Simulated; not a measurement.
# TaGa3: a trial structure relaxed, part 2 of 2

The task: take a trial cell of TaGa3 to zero force and stress.

DFT PBE, scalar-relativistic, plane waves, PAW. The steps go on from the part before.

### Step 4. Relaxation on the finer mesh

The end of the coarse run is made exact in the group found at a tolerance of 0.06 Å and reduced to its primitive cell.

input.yaml reads:

```yaml
crystal:
  lattice:
    - [0.0, 3.2624121938, 3.2624121938]
    - [3.2624121938, 0.0, 3.2624121938]
    - [3.2624121938, 3.2624121938, 0.0]
  atoms:
    - { symbol: Ta, position: [0.0, 0.0, 0.0] }
    - { symbol: Ga, position: [0.25, 0.25, 0.25] }
    - { symbol: Ga, position: [0.75, 0.75, 0.75] }
    - { symbol: Ga, position: [0.5, 0.5, 0.5] }
basis:
  ecutwfc: 420
kpoints:
  mp_grid: { grid: [12, 12, 12] }
hamiltonian:
  xc: pbe
scf:
  occupations: { method: gaussian, width: 0.1 }
output:
  forces: true
  stress: true
  eigenvalues: true
  write_density: true
  write_potential: true
  elf: true
  volumetric_format: npy
relax:
  adjacent_minimum: "off"
  f_tol: 0.01
  max_steps: 80
  cell: { stress_tol: 0.05 }
```

Launch:

```bash
$ dft run input.yaml --threads 1 --pin off --max-ram 2560MiB --backend cpu --events-out ev --progress --plain --runs-dir out
```

The log of the run:

```text
Warning: RAYON_NUM_THREADS=1 ignored (pool sized by the plan → 1); use --threads N
Engine: dft, x86_64-unknown-linux-gnu
Pseudopotentials: kind: paw
Pseudopotential: Ta, paw, valence charge 13, recommended cutoff 420 eV (normal), Ta.paw
Pseudopotential: Ga, paw, valence charge 13, recommended cutoff 420 eV (normal), Ga.paw
Functional definition: PBE
  parameter kappa = 0.804
  parameter beta = 0.06672455060314922
  exchange = pbe_x(kappa = kappa, mu = beta*pi^2/3)
  correlation = pbe_c(beta = beta)
Crystal: 4 atoms, lattice volume = 69.446 Å³
Basis set: ecut = 420 eV, 1363 PW (Γ), exchange–correlation on 64×64×64 points (8 copies of the dense FFT grid, shifted against one another)
Bands: 32, of which v1, the nominal top of the filled ones, is band 26 counted from 1 (25 counted from 0)
Symmetry: 48 space group operations
Space group: Fm-3m (ITA 225), of the structure as read, at distance tolerance 4.1e-5 Å
k-points: 72 of 1728
Non-local potential: Ta, projectors of the file, l = 0: 3, l = 1: 2, l = 2: 2, l = 3: 1
Non-local potential: Ga, projectors of the file, l = 0: 2, l = 1: 2, l = 2: 3, l = 3: 1
PAW form: soft (Blöchl's): semilocal exchange-correlation on the pseudo side does not see the compensation charge
PAW one-centre angular grid: Ta, 590 points (default); XC on 64 Gauss nodes
PAW one-centre angular grid: Ga, 590 points (default); XC on 64 Gauss nodes
Initial density: superposition of atomic densities (neutral atoms: chi_scale 0, normalization atom), corrected by the library's trained network
Initial wavefunctions: pseudopotential atomic-orbital guess
Functional: x = pbe(κ = 0.804, μ = 0.2195149727645171), c = pbe(β = 0.06672455060314922)
SCF iter   1: F=—  HF=-21279.705551 eV  |F-HF|=—  |Δ(HF+E_count)|=         —  Δρ=3.39e-3  dr2=4.05e-3  ethr=1.77e-3  ⟨swp⟩=5.4  Hψ=10031  notcnv=0
preconditioner: auto → Kerker (q_TF=auto, 2.600 Å⁻¹)  [metal: Δε(μ)=0.008 eV  Ē_g=13.806 eV  σ=0.100 eV  W_gap=0.04  n_scr=14 (ndim 8)  ℏωp=29.6 eV  f_vac=0.000  D(μ)=5.53/eV (n_scr^D=58)]
SCF iter   2: F=—  HF=-21279.705639 eV  |F-HF|=—  |Δ(HF+E_count)|=   8.78e-5  Δρ=2.08e-3  dr2=1.56e-3  ethr=7.80e-6  ⟨swp⟩=1.1  Hψ=2902  notcnv=0
SCF iter   3: F=—  HF=-21279.705829 eV  |F-HF|=—  |Δ(HF+E_count)|=   1.90e-4  Δρ=5.18e-4  dr2=2.24e-4  ethr=2.99e-6  ⟨swp⟩=2.0  Hψ=3818  notcnv=0
SCF iter   4: F=—  HF=-21279.705677 eV  |F-HF|=—  |Δ(HF+E_count)|=   1.51e-4  Δρ=1.71e-4  dr2=1.82e-5  ethr=4.30e-7  ⟨swp⟩=2.0  Hψ=3790  notcnv=0
SCF iter   5: F=—  HF=-21279.705677 eV  |F-HF|=—  |Δ(HF+E_count)|=   2.07e-7  Δρ=2.52e-5  dr2=1.98e-7  ethr=3.50e-8  ⟨swp⟩=3.0  Hψ=3926  notcnv=0
SCF iter   6: F=-21279.705677 eV  HF=-21279.705678 eV  |F-HF|=4.74e-8  |Δ(HF+E_count)|=   1.60e-7  Δρ=7.07e-6  dr2=2.73e-8  ethr=1.92e-10  ⟨swp⟩=10.5  Hψ=15874  notcnv=0
SCF 1 converged in 6 iterations: F = -21279.705677 eV  dr2 = 2.73e-8
relax step   1: F+E_penalty+E_count = -21279.70567745 eV  Δ(F+E_penalty+E_count) = +0.000e0 eV  max|allowed force component| = 5.782e-18 eV/Å  Δτ_max = 0.0000 Å  P = +0.776 GPa  Ω = 69.446 Å³  (6 SCF iters, dr2 threshold 1.00e-7 eV, accepted)
Crystal: 4 atoms, lattice volume = 70.514 Å³
Basis set: ecut = 420 eV, 1411 PW (Γ), exchange–correlation on 64×64×64 points (8 copies of the dense FFT grid, shifted against one another)
Initial density: handed on by an earlier stage of this run
Initial wavefunctions: those handed on with the density
iter 1 solved again at ethr=7.41e-6 eV; its pass at ethr=3.10e-3 eV (dr2=3.85e-3 eV) is discarded
SCF iter   1: F=—  HF=-21279.706429 eV  |F-HF|=—  |Δ(HF+E_count)|=         —  Δρ=1.43e-3  dr2=3.86e-3  ethr=7.41e-6  ⟨swp⟩=2.0  Hψ=10251  notcnv=0
preconditioner: auto → Kerker (q_TF=auto, 2.593 Å⁻¹)  [metal: Δε(μ)=0.007 eV  Ē_g=13.756 eV  σ=0.100 eV  W_gap=0.04  n_scr=14 (ndim 8)  ℏωp=29.3 eV  f_vac=0.000  D(μ)=5.50/eV (n_scr^D=58)]
SCF iter   2: F=—  HF=-21279.705788 eV  |F-HF|=—  |Δ(HF+E_count)|=   6.40e-4  Δρ=4.17e-4  dr2=2.31e-4  ethr=7.41e-6  ⟨swp⟩=2.0  Hψ=2523  notcnv=0
SCF iter   3: F=—  HF=-21279.705714 eV  |F-HF|=—  |Δ(HF+E_count)|=   7.42e-5  Δρ=2.30e-4  dr2=5.57e-5  ethr=4.45e-7  ⟨swp⟩=2.2  Hψ=3725  notcnv=0
SCF iter   4: F=—  HF=-21279.705696 eV  |F-HF|=—  |Δ(HF+E_count)|=   1.80e-5  Δρ=9.60e-5  dr2=6.83e-6  ethr=1.07e-7  ⟨swp⟩=2.2  Hψ=3798  notcnv=0
SCF iter   5: F=-21279.705693 eV  HF=-21279.705693 eV  |F-HF|=1.36e-8  |Δ(HF+E_count)|=   2.74e-6  Δρ=3.03e-5  dr2=3.75e-7  ethr=7.69e-10  ⟨swp⟩=6.8  Hψ=16252  notcnv=0
SCF 2 converged in 5 iterations: F = -21279.705693 eV  dr2 = 3.75e-7
relax step   2: F+E_penalty+E_count = -21279.70569340 eV  Δ(F+E_penalty+E_count) = -1.595e-5 eV  max|allowed force component| = 6.014e-17 eV/Å  Δτ_max = 0.0000 Å  P = -0.641 GPa  Ω = 70.514 Å³  energy of the carried Pulay correction = -3.674e-4 eV  (5 SCF iters, dr2 threshold 4.00e-7 eV, accepted)
Crystal: 4 atoms, lattice volume = 70.027 Å³
iter 1 solved again at ethr=1.39e-6 eV; its pass at ethr=3.10e-3 eV (dr2=7.23e-4 eV) is discarded
SCF iter   1: F=—  HF=-21279.707001 eV  |F-HF|=—  |Δ(HF+E_count)|=         —  Δρ=6.36e-4  dr2=7.53e-4  ethr=1.39e-6  ⟨swp⟩=2.0  Hψ=10286  notcnv=0
preconditioner: auto → Kerker (q_TF=auto, 2.596 Å⁻¹)  [metal: Δε(μ)=0.008 eV  Ē_g=13.743 eV  σ=0.100 eV  W_gap=0.04  n_scr=14 (ndim 8)  ℏωp=29.4 eV  f_vac=0.000  D(μ)=5.59/eV (n_scr^D=58)]
SCF iter   2: F=—  HF=-21279.706874 eV  |F-HF|=—  |Δ(HF+E_count)|=   1.27e-4  Δρ=1.80e-4  dr2=4.33e-5  ethr=1.39e-6  ⟨swp⟩=2.0  Hψ=2516  notcnv=0
SCF iter   3: F=—  HF=-21279.706860 eV  |F-HF|=—  |Δ(HF+E_count)|=   1.41e-5  Δρ=1.06e-4  dr2=1.12e-5  ethr=8.32e-8  ⟨swp⟩=2.0  Hψ=3578  notcnv=0
SCF iter   4: F=—  HF=-21279.706856 eV  |F-HF|=—  |Δ(HF+E_count)|=   3.70e-6  Δρ=4.13e-5  dr2=1.33e-6  ethr=2.16e-8  ⟨swp⟩=2.1  Hψ=3766  notcnv=0
SCF iter   5: F=-21279.706856 eV  HF=-21279.706856 eV  |F-HF|=8.91e-9  |Δ(HF+E_count)|=   6.05e-7  Δρ=1.40e-5  dr2=7.66e-8  ethr=7.69e-10  ⟨swp⟩=9.1  Hψ=16751  notcnv=0
SCF 3 converged in 5 iterations: F = -21279.706856 eV  dr2 = 7.66e-8
  Residual-converged pass: ⟨swp⟩=1.0  Hψ=2592  notcnv=0  max |occ|·‖R‖ = 7.0e-9 eV (tolerance 1.0e-8 eV)  dr2=7.66e-8  dr2_onsite=5.90e-8  max |Δocc| = 5.0e-10
relax step   3: F+E_penalty+E_count = -21279.70685577 eV  Δ(F+E_penalty+E_count) = -1.162e-3 eV  max|allowed force component| = 4.106e-17 eV/Å  Δτ_max = 0.0000 Å  P = -0.010 GPa  Ω = 70.027 Å³  energy of the carried Pulay correction = -2.005e-4 eV  (5 SCF iters, dr2 threshold 4.00e-7 eV, accepted)
Initial wavefunctions: pseudopotential atomic-orbital guess (no wavefunctions were taken with the density)
iter 1 solved again at ethr=1.68e-9 eV; its pass at ethr=3.10e-3 eV (dr2=8.75e-7 eV) is discarded
SCF iter   1: F=—  HF=-21279.707061 eV  |F-HF|=—  |Δ(HF+E_count)|=         —  Δρ=2.13e-5  dr2=1.19e-7  ethr=1.68e-9  ⟨swp⟩=3.6  Hψ=16639  notcnv=0
preconditioner: auto → Kerker (q_TF=auto, 2.596 Å⁻¹)  [metal: Δε(μ)=0.008 eV  Ē_g=13.757 eV  σ=0.100 eV  W_gap=0.05  n_scr=14 (ndim 8)  ℏωp=29.4 eV  f_vac=0.000  D(μ)=5.56/eV (n_scr^D=58)]
SCF iter   2: F=—  HF=-21279.707061 eV  |F-HF|=—  |Δ(HF+E_count)|=   1.17e-7  Δρ=1.92e-5  dr2=9.97e-8  ethr=2.29e-10  ⟨swp⟩=2.0  Hψ=3445  notcnv=0
SCF iter   3: F=—  HF=-21279.707061 eV  |F-HF|=—  |Δ(HF+E_count)|=   4.41e-8  Δρ=4.15e-6  dr2=1.21e-8  ethr=1.92e-10  ⟨swp⟩=2.0  Hψ=3740  notcnv=0
SCF iter   4: F=—  HF=-21279.707061 eV  |F-HF|=—  |Δ(HF+E_count)|=   1.37e-8  Δρ=1.12e-6  dr2=5.66e-10  ethr=2.32e-11  ⟨swp⟩=2.0  Hψ=3896  notcnv=0
SCF iter   5: F=—  HF=-21279.707061 eV  |F-HF|=—  |Δ(HF+E_count)|=   1.14e-9  Δρ=3.48e-7  dr2=9.22e-11  ethr=1.09e-12  ⟨swp⟩=2.0  Hψ=3908  notcnv=0
SCF iter   6: F=-21279.707061 eV  HF=-21279.707061 eV  |F-HF|=7.28e-12  |Δ(HF+E_count)|=    0.00e0  Δρ=1.11e-7  dr2=1.04e-11  ethr=1.00e-12  ⟨swp⟩=5.3  Hψ=9929  notcnv=0
SCF 4 converged in 6 iterations: F = -21279.707061 eV  dr2 = 1.04e-11
relax step   4: F+E_penalty+E_count = -21279.70706059 eV  Δ(F+E_penalty+E_count) = -2.048e-4 eV  max|allowed force component| = 6.939e-17 eV/Å  Δτ_max = 0.0000 Å  P = -0.010 GPa  Ω = 70.027 Å³  stress off target by 9.85e-3 GPa  SCF on the basis re-selected at this cell (its energy is not comparable with the rows above)  (6 SCF iters)
basis re-selected at this cell: Δ(F+E_penalty+E_count) = -2.048e-4 eV, ΔP = -0.000 GPa vs the last step (what re-selecting the basis moved, of the pressure what is left beyond the Pulay correction that the steps carried, after the strain that the cell walked since its last selection, with what the two solves' SCF thresholds leave and, on support functions, any second-order correction that the steps lacked; it is no measure of the basis error at this ecutwfc). This SCF's stress stands 9.85e-3 GPa from its target on what of the cell is left free (relax.cell.stress_tol is 5.00e-2 GPa) and its largest allowed force component is 6.94e-17 eV/Å (relax.f_tol is 1.00e-2 eV/Å): within both
SCF converged after 6 iterations
Free energy (F): -21279.707061 eV
Harris-Foulkes:  -21279.707061 eV  (|F-HF|=7.28e-12)
Internal energy: -21279.679284 eV  (E = F + TS)
E sigma→0 (E₀):  -21279.693172 eV
Entropy (-TS):   -0.027777 eV (-6.944 meV/atom)
Fermi energy:    13.200836 eV
--- Per-component energies (eV) ---
  E_band       = -161.211048
  E_kinetic    = 711.143339
  E_local      = -5713.546626  (includes V_loc(G=0)·N_el)
  E_nonlocal   = 1284.199545
  E_hartree    = 2635.284808
  E_xc         = -426.109907
  E_vxc        = -378.266480  (∫ρ·V_xc dr)
  E_paw        = -14356.461659  (= ΣΔE_a)
  E_vpaw       = -1335.310424  (= ΣTr[D̂ρ^β])
  E_aug_tail   = -0.000206  (compensation charges beyond the density's cutoff)
  E_ewald      = -5414.188577
  E_smearing   = -0.027777  (= −TS)
  E_closure    = 0.000000  (closes the sum)
  Σ components = -21279.707061   (vs F -21279.707061, Δ=0.00e0)
--- Forces (eV/Å), atoms counted from 1 ---
  atom   1  Ta    -0.00000000    -0.00000000     0.00000000
  atom   2  Ga    -0.00000000    -0.00000000     0.00000000
  atom   3  Ga    -0.00000000     0.00000000    -0.00000000
  atom   4  Ga     0.00000000     0.00000000    -0.00000000
  max |Σ_I F_I| component: 1.30e-16 eV/Å
--- Stress (GPa, compression-positive) ---
       -0.009855      -0.000000       0.000000
       -0.000000      -0.009855      -0.000000
       -0.000000      -0.000000      -0.009855
  P = ⅓ Tr σ = -0.0099 GPa (-0.099 kbar)
--- Band table (eV; the first three rows and the last of 72) ---
  k-point 0: bands = ["-55.0854", "-21.5913", "-21.5913", "-21.5913", "-1.9013", "-1.9013", "-1.8801", "-1.8801", "-1.8801", "-1.6476", "-1.6476", "-1.6476", "-1.5918", "-1.5918", "-1.5173", "-1.5173", "-1.5173", "-1.4715", "-1.4715", "1.9063", "10.3060", "10.3060", "10.3060", "10.8837", "12.9686", "12.9972", "12.9972", "13.5675", "13.5675", "13.5675", "17.1147", "17.1147"]
  k-point 1: bands = ["-55.0854", "-21.5919", "-21.5914", "-21.5914", "-1.8977", "-1.8977", "-1.8818", "-1.8818", "-1.8818", "-1.6460", "-1.6460", "-1.6445", "-1.5910", "-1.5910", "-1.5202", "-1.5186", "-1.5186", "-1.4736", "-1.4736", "1.9877", "9.5703", "10.3211", "10.3211", "11.5120", "12.3722", "12.6004", "12.6004", "14.0954", "14.0954", "14.4950", "16.3448", "16.8964"]
  k-point 2: bands = ["-55.0854", "-21.5936", "-21.5916", "-21.5916", "-1.8880", "-1.8880", "-1.8863", "-1.8860", "-1.8860", "-1.6408", "-1.6408", "-1.6340", "-1.5891", "-1.5891", "-1.5306", "-1.5221", "-1.5221", "-1.4796", "-1.4796", "2.2310", "8.5819", "10.3371", "10.3371", "11.3298", "12.2105", "12.2105", "12.9255", "14.8569", "14.8774", "14.8774", "16.0162", "16.3850"]
  k-point 71: bands = ["-55.0853", "-21.5973", "-21.5973", "-21.5946", "-1.9059", "-1.9010", "-1.9010", "-1.8620", "-1.8287", "-1.6384", "-1.6219", "-1.6219", "-1.6039", "-1.5803", "-1.5439", "-1.5439", "-1.5165", "-1.5165", "-1.4854", "5.8569", "6.1911", "6.1911", "7.9823", "11.8857", "11.8857", "12.9535", "13.1741", "14.4795", "15.2963", "17.0218", "17.0218", "17.7844"]
--- Relaxed structure (3 steps of the walk, 3 accepted, 1 SCFs on fresh bases) ---
  F+E_penalty+E_count = -21279.70706059 eV   max|allowed force component| = 6.939e-17 eV/Å   (the final SCF, on the basis selected at the relaxed cell)
  cell:  # Å, volume = 70.0269 Å³
    - [-3.5030682726157174e-34, 3.271485784047047, 3.271485784047047]
    - [3.271485784047047, 1.5923037602798719e-34, 3.271485784047047]
    - [3.271485784047047, 3.271485784047047, -7.643058049343386e-35]
  atoms:
    - { symbol: Ta, position: [-1.2171903529555147e-34, 4.1085459024611463e-35, 6.34537818986282e-35] }
    - { symbol: Ga, position: [0.25, 0.25, 0.25] }
    - { symbol: Ga, position: [0.75, 0.75, 0.75] }
    - { symbol: Ga, position: [0.5, 0.5, 0.5] }
```

Run time: 80 s. Hardware: 1 thread of Intel Xeon at 2.50GHz (Skylake/Cascade Lake), shared host; peak memory 0.47 GiB.

Relaxation path:

```csv
step,energy from step 1 (eV/cell),largest force component (eV/Å),pressure (GPa),volume (Å³)
1,0.0000,0.0000,0.78,69.45
2,0.0000,0.0000,-0.64,70.51
3,-0.0012,0.0000,-0.01,70.03
4,-0.0014,0.0000,-0.01,70.03
```

Step 1 is the start. Step 4 repeats the geometry before it on a plane-wave basis chosen anew for that cell, so its energy need not be comparable with the rows above.

Lengths and angles in the start's conventional setting:

|  | before | after | change |
| --- | --- | --- | --- |
| a (Å) | 6.525 | 6.543 | +0.3 % |
| b (Å) | 6.525 | 6.543 | +0.3 % |
| c (Å) | 6.525 | 6.543 | +0.3 % |
| volume (Å³/atom) | 17.36 | 17.51 | +0.8 % |
| shortest distance (Å) | 2.825 | 2.833 | +0.3 % |
| space group (0.01 Å) | Fm-3m | Fm-3m | same |

Forces and stress were held to the start's 48 operations: a distortion of lower symmetry was not tested.

Axes a, b and c in the maps are those of this run's conventional cell (a, b, c = 6.543, 6.543, 6.543 Å).

Density in a lattice plane of the grid's cell (edges 6.54 and 6.54 Å, at 0.000 of the third edge), which holds Ta and Ga.

Ten even steps from '0' (0.14 e/Å³) to '9' (52.28 e/Å³):
```
000000000001310000000000
000000000000000000000000
000000000000000000000000
000000000000000000000000
000000000000000000000000
000000000000000000000000
000000000000000000000000
000000000000000000000000
310000000000000000000001
940000000000000000000004
310000000000000000000001
000000000000000000000000
000000000000000000000000
000000000000000000000000
000000000000000000000000
000000000000000000000000
000000000000000000000000
000000000000000000000000
000000000001310000000000
000000000004940000000000
```
Columns run along the first of these edges and rows up along the second, over one cell in 24 and 20 even steps from the bottom left corner. Atoms in the plane (fractional): Ta at (0.00, 0.00), Ta at (0.50, 0.50), Ga at (0.00, 0.50), Ga at (0.50, 1.00).

ELF in the same plane.

Values, 12 rows by 12 columns:
```
0.67 0.63 0.18 0.29 0.31 0.25 0.13 0.25 0.31 0.29 0.18 0.62
0.17 0.18 0.29 0.29 0.29 0.31 0.30 0.31 0.29 0.29 0.29 0.18
0.27 0.29 0.29 0.27 0.29 0.29 0.27 0.29 0.29 0.27 0.29 0.29
0.30 0.31 0.29 0.29 0.29 0.18 0.17 0.18 0.29 0.29 0.29 0.31
0.13 0.25 0.31 0.29 0.18 0.63 0.67 0.62 0.18 0.29 0.31 0.25
0.54 0.13 0.30 0.27 0.17 0.67 0.00 0.67 0.17 0.27 0.30 0.13
0.13 0.25 0.31 0.29 0.18 0.62 0.67 0.63 0.18 0.29 0.31 0.25
0.30 0.31 0.29 0.29 0.29 0.18 0.17 0.18 0.29 0.29 0.29 0.31
0.27 0.29 0.29 0.27 0.29 0.29 0.27 0.29 0.29 0.27 0.29 0.29
0.17 0.18 0.29 0.29 0.29 0.31 0.30 0.31 0.29 0.29 0.29 0.18
0.67 0.62 0.18 0.29 0.31 0.25 0.13 0.25 0.31 0.29 0.18 0.63
0.00 0.67 0.17 0.27 0.30 0.13 0.54 0.13 0.30 0.27 0.17 0.67
```
Columns run along the first of these edges and rows up along the second, over one cell in 12 and 12 even steps from the bottom left corner. Atoms in the plane (fractional): Ta at (0.00, 0.00), Ta at (0.50, 0.50), Ga at (0.00, 0.50), Ga at (0.50, 1.00).

Both are smooth fields of the valence electrons: close to the nuclei they are not physical.

Outside the cores ELF peaks at 0.47 on the Ga–Ta line, 1.3 Å from Ga.

### Step 5. Results

This closing draws on all 2 parts. Changes of volume or cell count from the first structure of part 1.

| quantity | value |
| --- | --- |
| symmetry at the end (tolerance 0.05 Å) | space group Fm-3m (No. 225) |
| conventional cell | a = 6.543 Å, b = 6.543 Å, c = 6.543 Å, α = 90.00°, β = 90.00°, γ = 90.00° |
| volume | 17.51 Å³/atom |
| energy over the elements | +0.40 eV/atom |
| gap on the mesh | none (metal) |

In words: The space group Fm-3m (No. 225) is kept, and the volume per atom shrinks by 13.2 % from the first guess. The formation energy is positive, so the separate elements lie lower. No finished test with a distortion of lower symmetry is shown, so the end may be a saddle point. The runs treat Ta without spin-orbit coupling.
